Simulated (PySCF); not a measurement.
# C₄H₇NSi: core binding energies at several levels of theory, part 2 of 4

PySCF 2.14.0. Atoms count from 0.

## Step 5: X-ray photoelectron lines: PBE0, X2C

Job settings and geometry (Å):

```
{"job": {"kind": "xps", "xc": "PBE0"}, "charge": 0, "multiplicity": 1}
C      2.314745     0.229262    -1.250300
C      1.804704     0.035330    -0.167944
C      1.131647    -0.205569     1.092645
Si    -0.693624    -0.629949     0.815715
N     -1.453381     0.809173     0.164646
C     -1.919478     0.918522    -1.002690
H      2.783299     0.404342    -2.200635
H      1.613227    -1.029281     1.646726
H      1.174264     0.688980     1.737316
H     -1.333056    -0.934520     2.127933
H     -0.797132    -1.815076    -0.098387
H     -2.354710     1.876044    -1.346781
H     -1.938739     0.098444    -1.753164
```

Method: delta-SCF UKS PBE0, pcX-2 on the ionised atom, pcseg-1 elsewhere, spin-free X2C.

The program printed:

```text
ground state, core basis on atom 0 (C), 154 functions
  cycle   1  E = -500.97170706  |g| = 4.54e-01
  cycle   2  E = -500.92072593  |g| = 6.56e-01
  cycle   3  E = -501.01979259  |g| = 1.36e-01
  cycle   4  E = -501.02391880  |g| = 3.05e-02
  cycle   5  E = -501.02415030  |g| = 7.70e-03
  cycle   6  E = -501.02415618  |g| = 6.26e-03
  cycle   7  E = -501.02416589  |g| = 6.16e-04
  cycle   8  E = -501.02416636  |g| = 1.99e-04
  E(ground) = -501.02413135 Eh
hole in C 1s of atom 0
  cycle   1  E = -489.81135620  |g| = 1.51e+00
  cycle   2  E = -487.59196378  |g| = 2.14e+00
  cycle   3  E = -490.03403747  |g| = 8.05e-01
  cycle   4  E = -490.30060643  |g| = 4.05e-01
  cycle   5  E = -490.36701948  |g| = 1.72e-01
  cycle   6  E = -490.37990129  |g| = 3.47e-02
  cycle   7  E = -490.38053301  |g| = 9.91e-03
  cycle   8  E = -490.38062258  |g| = 5.70e-03
  cycle   9  E = -490.38066069  |g| = 3.98e-03
  cycle  10  E = -490.38068923  |g| = 1.79e-03
  cycle  11  E = -490.38069976  |g| = 6.74e-04
  cycle  12  E = -490.38070030  |g| = 2.89e-04
  E(ion) = -490.38069300 Eh   <S^2> = 0.7915   hole on atom = 1.000   binding energy = 289.623 eV
ground state, core basis on atom 1 (C), 154 functions
  cycle   1  E = -501.02510175  |g| = 6.17e-02
  cycle   2  E = -501.02464762  |g| = 4.84e-02
  cycle   3  E = -501.02473049  |g| = 4.46e-02
  cycle   4  E = -501.02522728  |g| = 2.60e-03
  cycle   5  E = -501.02523083  |g| = 5.77e-04
  cycle   6  E = -501.02522910  |g| = 1.25e-04
  E(ground) = -501.02517196 Eh
hole in C 1s of atom 1
  cycle   1  E = -489.79546690  |g| = 1.52e+00
  cycle   2  E = -487.71880689  |g| = 2.14e+00
  cycle   3  E = -490.04669956  |g| = 7.48e-01
  cycle   4  E = -490.27084540  |g| = 4.27e-01
  cycle   5  E = -490.33998982  |g| = 1.70e-01
  cycle   6  E = -490.35294948  |g| = 4.97e-02
  cycle   7  E = -490.35427327  |g| = 1.78e-02
  cycle   8  E = -490.35446700  |g| = 9.32e-03
  cycle   9  E = -490.35456932  |g| = 4.50e-03
  cycle  10  E = -490.35465109  |g| = 2.37e-03
  cycle  11  E = -490.35467420  |g| = 6.42e-04
  cycle  12  E = -490.35467534  |g| = 2.44e-04
  E(ion) = -490.35463687 Eh   <S^2> = 0.8081   hole on atom = 1.000   binding energy = 290.360 eV
ground state, core basis on atom 2 (C), 154 functions
  cycle   1  E = -501.02134035  |g| = 5.84e-02
  cycle   2  E = -501.02132137  |g| = 1.70e-02
  cycle   3  E = -501.02128435  |g| = 2.09e-02
  cycle   4  E = -501.02138061  |g| = 5.89e-03
  cycle   5  E = -501.02138868  |g| = 1.86e-04
  E(ground) = -501.02143484 Eh
hole in C 1s of atom 2
  cycle   1  E = -489.77761415  |g| = 1.52e+00
  cycle   2  E = -489.25217956  |g| = 1.69e+00
  cycle   3  E = -490.22057791  |g| = 4.97e-01
  cycle   4  E = -490.27008950  |g| = 3.78e-01
  cycle   5  E = -490.34205795  |g| = 4.11e-02
  cycle   6  E = -490.34278835  |g| = 1.35e-02
  cycle   7  E = -490.34287921  |g| = 4.73e-03
  cycle   8  E = -490.34288902  |g| = 2.20e-03
  cycle   9  E = -490.34289333  |g| = 8.86e-04
  cycle  10  E = -490.34289368  |g| = 4.19e-04
  E(ion) = -490.34283608 Eh   <S^2> = 0.7624   hole on atom = 1.000   binding energy = 290.579 eV
ground state, core basis on atom 3 (Si), 165 functions
  cycle   1  E = -501.09064705  |g| = 2.09e-01
  cycle   2  E = -501.09065618  |g| = 3.72e-02
  cycle   3  E = -501.09045238  |g| = 4.38e-02
  cycle   4  E = -501.09085399  |g| = 1.35e-02
  cycle   5  E = -501.09089326  |g| = 1.94e-03
  cycle   6  E = -501.09089568  |g| = 7.16e-04
  cycle   7  E = -501.09089547  |g| = 8.48e-05
  E(ground) = -501.09091292 Eh
hole in Si 1s of atom 3
  cycle   1  E = -432.22296327  |g| = 4.39e+00
  cycle   2  E = -432.47272055  |g| = 1.98e+00
  cycle   3  E = -432.96957230  |g| = 7.68e-01
  cycle   4  E = -433.21160090  |g| = 4.15e-01
  cycle   5  E = -433.28583372  |g| = 1.93e-01
  cycle   6  E = -433.30451753  |g| = 2.89e-02
  cycle   7  E = -433.30489259  |g| = 1.12e-02
  cycle   8  E = -433.30494154  |g| = 5.10e-03
  cycle   9  E = -433.30495364  |g| = 7.85e-04
  cycle  10  E = -433.30495464  |g| = 2.45e-04
  E(ion) = -433.30497072 Eh   <S^2> = 0.7520   hole on atom = 1.000   binding energy = 1844.549 eV
hole in Si 2p of atom 3
  cycle   1  E = -496.83449349  |g| = 1.23e+00
  cycle   2  E = -496.76956627  |g| = 1.03e+00
  cycle   3  E = -497.11182647  |g| = 3.11e-01
  cycle   4  E = -497.15359035  |g| = 1.61e-01
  cycle   5  E = -497.16478421  |g| = 6.27e-02
  cycle   6  E = -497.16676970  |g| = 1.15e-02
  cycle   7  E = -497.16683976  |g| = 2.81e-03
  cycle   8  E = -497.16684192  |g| = 1.42e-03
  cycle   9  E = -497.16684391  |g| = 4.20e-04
  E(ion) = -497.16688156 Eh   <S^2> = 0.7528   hole on atom = 1.002   binding energy = 106.778 eV
  2p3/2 = 106.559 eV   2p1/2 = 107.175 eV
ground state, core basis on atom 4 (N), 154 functions
  cycle   1  E = -501.03460216  |g| = 7.43e-02
  cycle   2  E = -501.03447856  |g| = 3.23e-02
  cycle   3  E = -501.03429710  |g| = 4.37e-02
  cycle   4  E = -501.03471160  |g| = 4.31e-03
  cycle   5  E = -501.03471719  |g| = 1.54e-03
  cycle   6  E = -501.03471667  |g| = 2.39e-04
  E(ground) = -501.03461613 Eh
hole in N 1s of atom 4
  cycle   1  E = -485.47842703  |g| = 1.87e+00
  cycle   2  E = -483.59265996  |g| = 2.29e+00
  cycle   3  E = -485.88471966  |g| = 6.96e-01
  cycle   4  E = -486.16487459  |g| = 2.49e-01
  cycle   5  E = -486.18293221  |g| = 1.27e-01
  cycle   6  E = -486.18843150  |g| = 6.10e-02
  cycle   7  E = -486.19021378  |g| = 1.41e-02
  cycle   8  E = -486.19033233  |g| = 4.80e-03
  cycle   9  E = -486.19035520  |g| = 1.89e-03
  cycle  10  E = -486.19036501  |g| = 1.03e-03
  cycle  11  E = -486.19036779  |g| = 5.44e-04
  cycle  12  E = -486.19036850  |g| = 1.17e-04
  E(ion) = -486.19037781 Eh   <S^2> = 0.7734   hole on atom = 1.000   binding energy = 403.932 eV
ground state, core basis on atom 5 (C), 154 functions
  cycle   1  E = -501.02216814  |g| = 6.96e-02
  cycle   2  E = -501.02123459  |g| = 7.65e-02
  cycle   3  E = -501.02229254  |g| = 3.11e-02
  cycle   4  E = -501.02250759  |g| = 3.34e-03
  cycle   5  E = -501.02250998  |g| = 1.11e-03
  cycle   6  E = -501.02251043  |g| = 1.06e-04
  E(ground) = -501.02247291 Eh
hole in C 1s of atom 5
  cycle   1  E = -489.74033812  |g| = 1.50e+00
  cycle   2  E = -488.10594981  |g| = 2.01e+00
  cycle   3  E = -490.00916052  |g| = 7.00e-01
  cycle   4  E = -490.23101221  |g| = 3.98e-01
  cycle   5  E = -490.29031569  |g| = 1.69e-01
  cycle   6  E = -490.30151128  |g| = 5.88e-02
  cycle   7  E = -490.30296396  |g| = 2.70e-02
  cycle   8  E = -490.30336899  |g| = 8.46e-03
  cycle   9  E = -490.30345661  |g| = 3.80e-03
  cycle  10  E = -490.30349356  |g| = 2.30e-03
  cycle  11  E = -490.30351295  |g| = 1.59e-03
  cycle  12  E = -490.30351777  |g| = 5.23e-04
  cycle  13  E = -490.30351735  |g| = 2.17e-04
  E(ion) = -490.30349777 Eh   <S^2> = 0.8052   hole on atom = 1.000   binding energy = 291.678 eV
```

Run time: 65 s. Hardware: 1 thread of Arm Neoverse V1, shared host; peak memory 0.71 GiB.

The holes in one table. −ε is the ground-state orbital energy:

```tsv
hole	stands for	environment	ΔSCF (eV; 2p as the shell's mean)	−ε (eV)	⟨S²⟩
C1s on C0	C0	terminal alkyne carbon	289.62	278.1	0.792
C1s on C1	C1	alkyne carbon	290.36	278.6	0.808
C1s on C2	C2	propargylic sp3 CH2 bonded to Si	290.58	279.0	0.762
Si1s on Si3	Si3	silicon bonded to C, N, 2 H	1844.55	1807.0	0.752
Si2p on Si3	Si3	silicon bonded to C, N, 2 H	106.76	99.8	0.753
N1s on N4	N4	imine nitrogen	403.93	391.4	0.773
C1s on C5	C5	C=N carbon	291.68	280.0	0.805
```

With the spin-orbit splitting: Si3 2p3/2 106.56, 2p1/2 107.18 eV. The table gives each 2p level as the mean over the whole 2p shell (two parts 2p3/2, one part 2p1/2), which differs a little from the single hole in the log.

## Step 6: X-ray photoelectron lines: PBE, X2C

Settings changed since step 5:

```diff
@@ -1,2 +1,2 @@
-{"job": {"kind": "xps", "xc": "PBE0"}, "charge": 0, "multiplicity": 1}
+{"job": {"kind": "xps", "xc": "PBE"}, "charge": 0, "multiplicity": 1}
 C      2.314745     0.229262    -1.250300
```

With the program's defaults for keys left out, this is: delta-SCF UKS PBE, pcX-2 on the ionised atom, pcseg-1 elsewhere, spin-free X2C.

The program printed:

```text
ground state, core basis on atom 0 (C), 154 functions
  cycle   1  E = -500.89667828  |g| = 5.79e-01
  cycle   2  E = -500.68774031  |g| = 1.06e+00
  cycle   3  E = -500.96171567  |g| = 3.11e-01
  cycle   4  E = -500.98415296  |g| = 5.24e-02
  cycle   5  E = -500.98469126  |g| = 3.20e-02
  cycle   6  E = -500.98490199  |g| = 1.75e-02
  cycle   7  E = -500.98497885  |g| = 2.43e-03
  cycle   8  E = -500.98498215  |g| = 6.96e-04
  cycle   9  E = -500.98498260  |g| = 1.19e-04
  E(ground) = -500.98492127 Eh
hole in C 1s of atom 0
  cycle   1  E = -489.78636809  |g| = 1.52e+00
  cycle   2  E = -486.36251842  |g| = 2.61e+00
  cycle   3  E = -489.69708082  |g| = 1.06e+00
  cycle   4  E = -490.16981875  |g| = 6.30e-01
  cycle   5  E = -490.29304189  |g| = 3.60e-01
  cycle   6  E = -490.35371795  |g| = 7.58e-02
  cycle   7  E = -490.35640878  |g| = 2.72e-02
  cycle   8  E = -490.35661416  |g| = 2.02e-02
  cycle   9  E = -490.35681261  |g| = 3.72e-03
  cycle  10  E = -490.35682102  |g| = 1.20e-03
  cycle  11  E = -490.35682167  |g| = 5.72e-04
  cycle  12  E = -490.35682268  |g| = 4.53e-04
  E(ion) = -490.35679690 Eh   <S^2> = 0.7760   hole on atom = 1.000   binding energy = 289.206 eV
ground state, core basis on atom 1 (C), 154 functions
  cycle   1  E = -500.98556968  |g| = 7.70e-02
  cycle   2  E = -500.98385643  |g| = 8.68e-02
  cycle   3  E = -500.98392363  |g| = 8.47e-02
  cycle   4  E = -500.98574133  |g| = 1.04e-02
  cycle   5  E = -500.98577135  |g| = 2.58e-03
  cycle   6  E = -500.98577204  |g| = 3.73e-04
  E(ground) = -500.98568643 Eh
hole in C 1s of atom 1
  cycle   1  E = -489.77114014  |g| = 1.53e+00
  cycle   2  E = -485.46454254  |g| = 2.92e+00
  cycle   3  E = -488.61491129  |g| = 1.49e+00
  cycle   4  E = -490.27841216  |g| = 3.20e-01
  cycle   5  E = -489.98491793  |g| = 5.63e-01
  cycle   6  E = -490.30729627  |g| = 2.23e-01
  cycle   7  E = -490.32418405  |g| = 1.15e-01
  cycle   8  E = -490.33113392  |g| = 1.91e-02
  cycle   9  E = -490.33120053  |g| = 1.63e-02
  cycle  10  E = -490.33132889  |g| = 9.71e-03
  cycle  11  E = -490.33138286  |g| = 1.84e-03
  cycle  12  E = -490.33138796  |g| = 5.86e-04
  cycle  13  E = -490.33138938  |g| = 3.33e-04
  E(ion) = -490.33132786 Eh   <S^2> = 0.7819   hole on atom = 1.000   binding energy = 289.920 eV
ground state, core basis on atom 2 (C), 154 functions
  cycle   1  E = -500.98180032  |g| = 7.24e-02
  cycle   2  E = -500.98169033  |g| = 2.61e-02
  cycle   3  E = -500.98139278  |g| = 4.31e-02
  cycle   4  E = -500.98178898  |g| = 1.62e-02
  cycle   5  E = -500.98185756  |g| = 7.16e-04
  cycle   6  E = -500.98185782  |g| = 2.81e-04
  E(ground) = -500.98191314 Eh
hole in C 1s of atom 2
  cycle   1  E = -489.74929900  |g| = 1.53e+00
  cycle   2  E = -486.92632412  |g| = 2.67e+00
  cycle   3  E = -489.83754571  |g| = 9.30e-01
  cycle   4  E = -490.05103090  |g| = 7.06e-01
  cycle   5  E = -490.29352768  |g| = 2.11e-01
  cycle   6  E = -490.31304313  |g| = 8.71e-02
  cycle   7  E = -490.31574100  |g| = 4.73e-02
  cycle   8  E = -490.31674471  |g| = 1.02e-02
  cycle   9  E = -490.31680314  |g| = 2.03e-03
  cycle  10  E = -490.31680465  |g| = 5.86e-04
  cycle  11  E = -490.31680547  |g| = 2.45e-04
  E(ion) = -490.31672235 Eh   <S^2> = 0.7602   hole on atom = 1.000   binding energy = 290.215 eV
ground state, core basis on atom 3 (Si), 165 functions
  cycle   1  E = -501.05190141  |g| = 2.68e-01
  cycle   2  E = -501.05162648  |g| = 5.97e-02
  cycle   3  E = -501.04998506  |g| = 9.71e-02
  cycle   4  E = -501.05198678  |g| = 3.44e-02
  cycle   5  E = -501.05223787  |g| = 4.58e-03
  cycle   6  E = -501.05224096  |g| = 2.17e-03
  cycle   7  E = -501.05224371  |g| = 5.22e-04
  cycle   8  E = -501.05224330  |g| = 1.00e-04
  E(ground) = -501.05226445 Eh
hole in Si 1s of atom 3
  cycle   1  E = -432.21775652  |g| = 4.42e+00
  cycle   2  E = -430.16657162  |g| = 3.01e+00
  cycle   3  E = -424.79536628  |g| = 2.87e+00
  cycle   4  E = -430.96066836  |g| = 1.49e+00
  cycle   5  E = -430.69345696  |g| = 1.74e+00
  cycle   6  E = -433.23191769  |g| = 3.61e-01
  cycle   7  E = -433.18718420  |g| = 5.05e-01
  cycle   8  E = -433.30166638  |g| = 1.07e-01
  cycle   9  E = -433.30799538  |g| = 5.19e-02
  cycle  10  E = -433.30918808  |g| = 2.17e-02
  cycle  11  E = -433.30947470  |g| = 9.54e-03
  cycle  12  E = -433.30950292  |g| = 6.67e-03
  cycle  13  E = -433.30952500  |g| = 1.88e-03
  cycle  14  E = -433.30952764  |g| = 3.01e-04
  E(ion) = -433.30954333 Eh   <S^2> = 0.7515   hole on atom = 1.000   binding energy = 1843.373 eV
hole in Si 2p of atom 3
  cycle   1  E = -496.80500451  |g| = 1.24e+00
  cycle   2  E = -495.63513229  |g| = 1.78e+00
  cycle   3  E = -496.88185201  |g| = 6.49e-01
  cycle   4  E = -497.04586981  |g| = 4.27e-01
  cycle   5  E = -497.10638597  |g| = 2.55e-01
  cycle   6  E = -497.13902711  |g| = 5.69e-02
  cycle   7  E = -497.14050525  |g| = 2.54e-02
  cycle   8  E = -497.14077796  |g| = 8.59e-03
  cycle   9  E = -497.14081153  |g| = 2.49e-03
  cycle  10  E = -497.14081530  |g| = 5.91e-04
  cycle  11  E = -497.14081580  |g| = 1.19e-04
  E(ion) = -497.14085992 Eh   <S^2> = 0.7518   hole on atom = 1.002   binding energy = 106.435 eV
  2p3/2 = 106.209 eV   2p1/2 = 106.833 eV
ground state, core basis on atom 4 (N), 154 functions
  cycle   1  E = -500.99485279  |g| = 9.34e-02
  cycle   2  E = -500.99401695  |g| = 6.58e-02
  cycle   3  E = -500.99277755  |g| = 9.96e-02
  cycle   4  E = -500.99501062  |g| = 1.36e-02
  cycle   5  E = -500.99505156  |g| = 6.79e-03
  cycle   6  E = -500.99506319  |g| = 7.85e-04
  cycle   7  E = -500.99506260  |g| = 2.67e-04
  E(ground) = -500.99491978 Eh
hole in N 1s of atom 4
  cycle   1  E = -485.45005327  |g| = 1.88e+00
  cycle   2  E = -482.83936373  |g| = 2.66e+00
  cycle   3  E = -485.74856620  |g| = 7.95e-01
  cycle   4  E = -485.27867241  |g| = 9.96e-01
  cycle   5  E = -486.11408629  |g| = 2.46e-01
  cycle   6  E = -486.14710572  |g| = 1.57e-01
  cycle   7  E = -486.15782256  |g| = 9.47e-02
  cycle   8  E = -486.16356579  |g| = 2.76e-02
  cycle   9  E = -486.16394432  |g| = 1.19e-02
  cycle  10  E = -486.16405594  |g| = 1.66e-03
  cycle  11  E = -486.16405923  |g| = 5.31e-04
  cycle  12  E = -486.16405886  |g| = 8.46e-04
  cycle  13  E = -486.16405995  |g| = 3.23e-04
  E(ion) = -486.16406451 Eh   <S^2> = 0.7675   hole on atom = 1.000   binding energy = 403.568 eV
ground state, core basis on atom 5 (C), 154 functions
  cycle   1  E = -500.98287183  |g| = 8.54e-02
  cycle   2  E = -500.97941228  |g| = 1.32e-01
  cycle   3  E = -500.98258551  |g| = 5.72e-02
  cycle   4  E = -500.98331914  |g| = 1.12e-02
  cycle   5  E = -500.98335043  |g| = 3.51e-03
  cycle   6  E = -500.98335437  |g| = 4.51e-04
  E(ground) = -500.98329611 Eh
hole in C 1s of atom 5
  cycle   1  E = -489.71754385  |g| = 1.51e+00
  cycle   2  E = -484.30623115  |g| = 2.88e+00
  cycle   3  E = -486.85637422  |g| = 1.76e+00
  cycle   4  E = -488.82356434  |g| = 1.22e+00
  cycle   5  E = -490.20452943  |g| = 3.65e-01
  cycle   6  E = -490.24265682  |g| = 2.40e-01
  cycle   7  E = -490.26390336  |g| = 1.79e-01
  cycle   8  E = -490.27839022  |g| = 1.20e-01
  cycle   9  E = -490.28621896  |g| = 3.48e-02
  cycle  10  E = -490.28674010  |g| = 1.94e-02
  cycle  11  E = -490.28685475  |g| = 1.20e-02
  cycle  12  E = -490.28697217  |g| = 1.62e-03
  cycle  13  E = -490.28695441  |g| = 5.44e-03
  cycle  14  E = -490.28698081  |g| = 6.31e-04
  cycle  15  E = -490.28698160  |g| = 2.54e-04
  E(ion) = -490.28694480 Eh   <S^2> = 0.8290   hole on atom = 1.000   binding energy = 291.063 eV
```

Wall time 36 s (1 thread of Arm Neoverse V1, shared host); peak memory 0.62 GiB.

Binding energies by hole, beside the orbital energy of the ground state; the difference holds orbital relaxation and, for a density functional, its self-interaction error:

```tsv
hole	stands for	environment	ΔSCF (eV; 2p as the shell's mean)	−ε (eV)	⟨S²⟩
C1s on C0	C0	terminal alkyne carbon	289.21	268.8	0.776
C1s on C1	C1	alkyne carbon	289.92	269.3	0.782
C1s on C2	C2	propargylic sp3 CH2 bonded to Si	290.21	269.8	0.760
Si1s on Si3	Si3	silicon bonded to C, N, 2 H	1843.37	1783.8	0.752
Si2p on Si3	Si3	silicon bonded to C, N, 2 H	106.42	94.3	0.752
N1s on N4	N4	imine nitrogen	403.57	380.6	0.767
C1s on C5	C5	C=N carbon	291.06	270.7	0.829
```

With the spin-orbit splitting: Si3 2p3/2 106.21, 2p1/2 106.83 eV. The table gives each 2p level as the mean over the whole 2p shell (two parts 2p3/2, one part 2p1/2), which differs a little from the single hole in the log.

[end of part 2 of 4]
